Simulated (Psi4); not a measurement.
# InNH3Cl (SMILES [NH2][InH][Cl]): r2SCAN/def2-SVPD (core potential)

What is the vertical ionisation energy of InNH3Cl at r2SCAN/def2-SVPD (core potential)? 

The calculation is run with Psi4 1.11.

1 further run of the same task is left out (set aside as unsound or not needed).

**1. The system as given**

InNH3Cl: 6 atoms, total charge 0, spin state singlet. SMILES: `[NH2][InH][Cl]`. The coordinates come from a PBE0-D4/def2-TZVP relaxation.

Bond lengths: N1–In2 1.995 Å, In2–Cl3 2.339 Å, N1–H4 1.007 Å, N1–H5 1.008 Å, In2–H6 1.693 Å. Angles: N1–In2–Cl3 109.2°, N1–In2–H6 131.5°, Cl3–In2–H6 119.1°, In2–N1–H4 121.6°, In2–N1–H5 118.5°, H4–N1–H5 111.0°.

**2. The energy at r2SCAN/def2-SVPD (core potential)**

File clh3inn.inp:

```
memory 2.2 GB

molecule system {
  0 1
  N     -1.020800     0.188100    -0.504100
  In     0.792100     0.148600     0.327900
  Cl     0.990800    -1.771000     1.649200
  H     -1.219400     0.761400    -1.308200
  H     -1.558200    -0.664500    -0.526800
  H      2.057500     1.273400     0.315800
  symmetry c1
}

set basis def2-SVPD
set puream true
set e_convergence 1e-09
set d_convergence 1e-08
set scf_type pk
set dft_radial_points 99
set dft_spherical_points 590

e_tot, wfn = energy("r2scan", return_wfn=True)
```

Started as:

```sh
$ psi4 -i clh3inn.inp -o clh3inn.out -n 1
```

clh3inn.out (excerpt; [...] marks lines left out):

```text
[...]
    !!!  WARNING: ECP capability is in beta. Please check occupations closely.  !!!
[...]
  Running in c1 symmetry.
[...]
  Nuclear repulsion =  168.696243349093265
[...]
  Multiplicity = 1
[...]
  Nalpha       = 24
  Nbeta        = 24
[...]
    Number of basis functions: 103
[...]
   @RKS iter   1:  -706.29335424847454   -6.01171e-01   9.62926e-03 ADIIS/DIIS
[...]
   @RKS iter  13:  -706.76877644764284   -6.82121e-13   1.53563e-09 DIIS
[...]
    Orbital Energies [Eh]
    ---------------------
    Doubly Occupied:
       1A   -101.148212     2A    -14.170186     3A     -9.345598
       4A     -7.093440     5A     -7.088508     6A     -7.087716
       7A     -4.641387     8A     -3.049516     9A     -3.042834
      10A     -3.038806    11A     -0.809342    12A     -0.773479
      13A     -0.741950    14A     -0.739633    15A     -0.736416
      16A     -0.725916    17A     -0.706982    18A     -0.452570
      19A     -0.422165    20A     -0.333597    21A     -0.311225
      22A     -0.285661    23A     -0.273861    24A     -0.239910
[...]
  @RKS Final Energy:  -706.76877644764284
   => Energetics <=
    Nuclear Repulsion Energy =            168.6962433490932654
    One-Electron Energy =               -1382.7839387506869571
    Two-Electron Energy =                 560.3415082840799641
    DFT Exchange-Correlation Energy =     -53.0225893301290938
    Empirical Dispersion Energy =           0.0000000000000000
    VV10 Nonlocal Energy =                  0.0000000000000000
    Total Energy =                       -706.7687764476428356
[...]
 Multipole Moments:
 ------------------------------------------------------------------------------------
     Multipole            Electronic (a.u.)      Nuclear  (a.u.)        Total (a.u.)
 ------------------------------------------------------------------------------------
 L = 1.  Multiply by 2.5417464519 to convert [e a0] to [Debye]
 Dipole X            :         11.5818835          -11.7325688           -0.1506853
 Dipole Y            :         24.5537716          -23.7233162            0.8304554
 Dipole Z            :        -10.2281657            9.3032015           -0.9249642
 Magnitude           :                                                    1.2521666
[...]
```

Run time: 49 s. Hardware: 1 thread of Intel Xeon Platinum 8259CL at 2.50GHz (Skylake/Cascade Lake), shared host; peak memory 1.1 GiB.

**3. The doublet cation at the same level**

File clh3inn.json:

```json
{
 "schema_name": "qcschema_input",
 "schema_version": 1,
 "molecule": {
  "schema_name": "qcschema_molecule",
  "schema_version": 2,
  "symbols": ["N", "In", "Cl", "H", "H", "H"],
  "geometry": [-1.92903243, 0.35545748, -0.95261094, 1.49685206, 0.2808133, 0.6196412, 1.87234064, -3.34670497, 3.11653632, -2.30433204, 1.43883747, -2.47213972, -2.94457125, -1.25572301, -0.99550772, 3.8881115, 2.40637725, 0.59677551],
  "molecular_charge": 1,
  "molecular_multiplicity": 2,
  "fix_symmetry": "c1",
  "fix_com": true,
  "fix_orientation": true
 },
 "driver": "energy",
 "model": {
  "method": "r2scan",
  "basis": "def2-SVPD"
 },
 "keywords": {
  "reference": "uks",
  "puream": true,
  "e_convergence": 1e-09,
  "d_convergence": 1e-08,
  "scf_type": "pk",
  "dft_radial_points": 99,
  "dft_spherical_points": 590,
  "maxiter": 100
 }
}
```

Started as:

```sh
$ psi4 --qcschema clh3inn.json -n 1 --memory 2200MB
```

stdout (excerpt; [...] marks lines left out):

```text
[...]
    !!!  WARNING: ECP capability is in beta. Please check occupations closely.  !!!
[...]
  Running in c1 symmetry.
[...]
  Nuclear repulsion =  168.696243483527411
[...]
  Multiplicity = 2
[...]
  Nalpha       = 24
  Nbeta        = 23
[...]
    Number of basis functions: 103
[...]
   @UKS iter   1:  -705.88093987717116   -1.49755e-01   9.48418e-03 ADIIS/DIIS
[...]
   @UKS iter  20:  -706.41816066080708   -2.04636e-12   3.98700e-09 DIIS
[...]
   @S^2 Observed:                7.601410740E-01
[...]
    Orbital Energies [Eh]
    ---------------------
    Alpha Occupied:
       1A   -101.365343     2A    -14.493404     3A     -9.561099
       4A     -7.308769     5A     -7.307160     6A     -7.302090
       7A     -4.862673     8A     -3.270662     9A     -3.263749
      10A     -3.260674    11A     -1.114593    12A     -0.989016
      13A     -0.963344    14A     -0.960773    15A     -0.957979
      16A     -0.957056    17A     -0.925031    18A     -0.739680
      19A     -0.672119    20A     -0.585377    21A     -0.560436
      22A     -0.511748    23A     -0.492312    24A     -0.476917
    Alpha Virtual:
      25A     -0.268596    26A     -0.253889    27A     -0.182015
[...]
  @UKS Final Energy:  -706.41816066080708
   => Energetics <=
    Nuclear Repulsion Energy =            168.6962434835274109
    One-Electron Energy =               -1371.7000770795966673
    Two-Electron Energy =                 549.3217431727474604
    DFT Exchange-Correlation Energy =     -52.7360702374853503
    Empirical Dispersion Energy =           0.0000000000000000
    VV10 Nonlocal Energy =                  0.0000000000000000
    Total Energy =                       -706.4181606608070751
[...]
 Multipole Moments:
 ------------------------------------------------------------------------------------
     Multipole            Electronic (a.u.)      Nuclear  (a.u.)        Total (a.u.)
 ------------------------------------------------------------------------------------
 L = 1.  Multiply by 2.5417464519 to convert [e a0] to [Debye]
 Dipole X            :        -48.6649196           48.3996653           -0.2652543
 Dipole Y            :         46.3300854          -45.9192111            0.4108742
 Dipole Z            :        -57.0538523           56.4544341           -0.5994182
 Magnitude           :                                                    0.7736147
[...]
```

The result, in JSON:

```text
{
 "driver": "energy",
 "model": {
  "method": "r2scan",
  "basis": "def2-SVPD"
 },
 "success": true,
 "return_result": -706.4181606608071,
 "properties": {
  "calcinfo_nbasis": 103,
  "calcinfo_nmo": 103,
  "calcinfo_nalpha": 24,
  "calcinfo_nbeta": 23,
  "calcinfo_natom": 6,
  "nuclear_repulsion_energy": 168.6962434835274,
  "return_energy": -706.4181606608071,
  "scf_one_electron_energy": -1371.7000770795967,
  "scf_two_electron_energy": 549.3217431727475,
  "scf_xc_energy": -52.73607023748535,
  "scf_dipole_moment": [-0.26525429624953745, 0.41087424501689895, -0.599418216333163],
  "scf_total_energy": -706.4181606608071,
  "scf_iterations": 20
 }
}
```

It took 1.8 min on 1 thread of Intel Xeon Platinum 8259CL at 2.50GHz (Skylake/Cascade Lake), shared host; peak memory 1.1 GiB.

**4. Summary of results**

At r2SCAN/def2-SVPD (core potential):

| quantity | value |
| --- | --- |
| singlet InNH3Cl: total energy | -706.76878 Eh |
| singlet InNH3Cl: dipole moment | 3.18 D |
| singlet InNH3Cl: HOMO energy | -6.53 eV |
| singlet InNH3Cl: LUMO energy | -1.75 eV |
| singlet InNH3Cl: HOMO–LUMO gap | 4.78 eV |
| doublet cation: total energy | -706.41816 Eh |
| doublet cation: HOMO energy (highest over α and β) | -12.81 eV |
| doublet cation: LUMO energy (lowest over α and β) | -12.38 eV |
| doublet cation: ⟨S²⟩ | 0.760 |
| vertical ionisation energy (to the doublet cation) | 9.541 eV |

**Reading.** The vertical ionisation energy comes to 9.54 eV (921 kJ/mol). −ε(HOMO) before ionisation, 6.53 eV, is 3.01 eV below this ionisation energy.
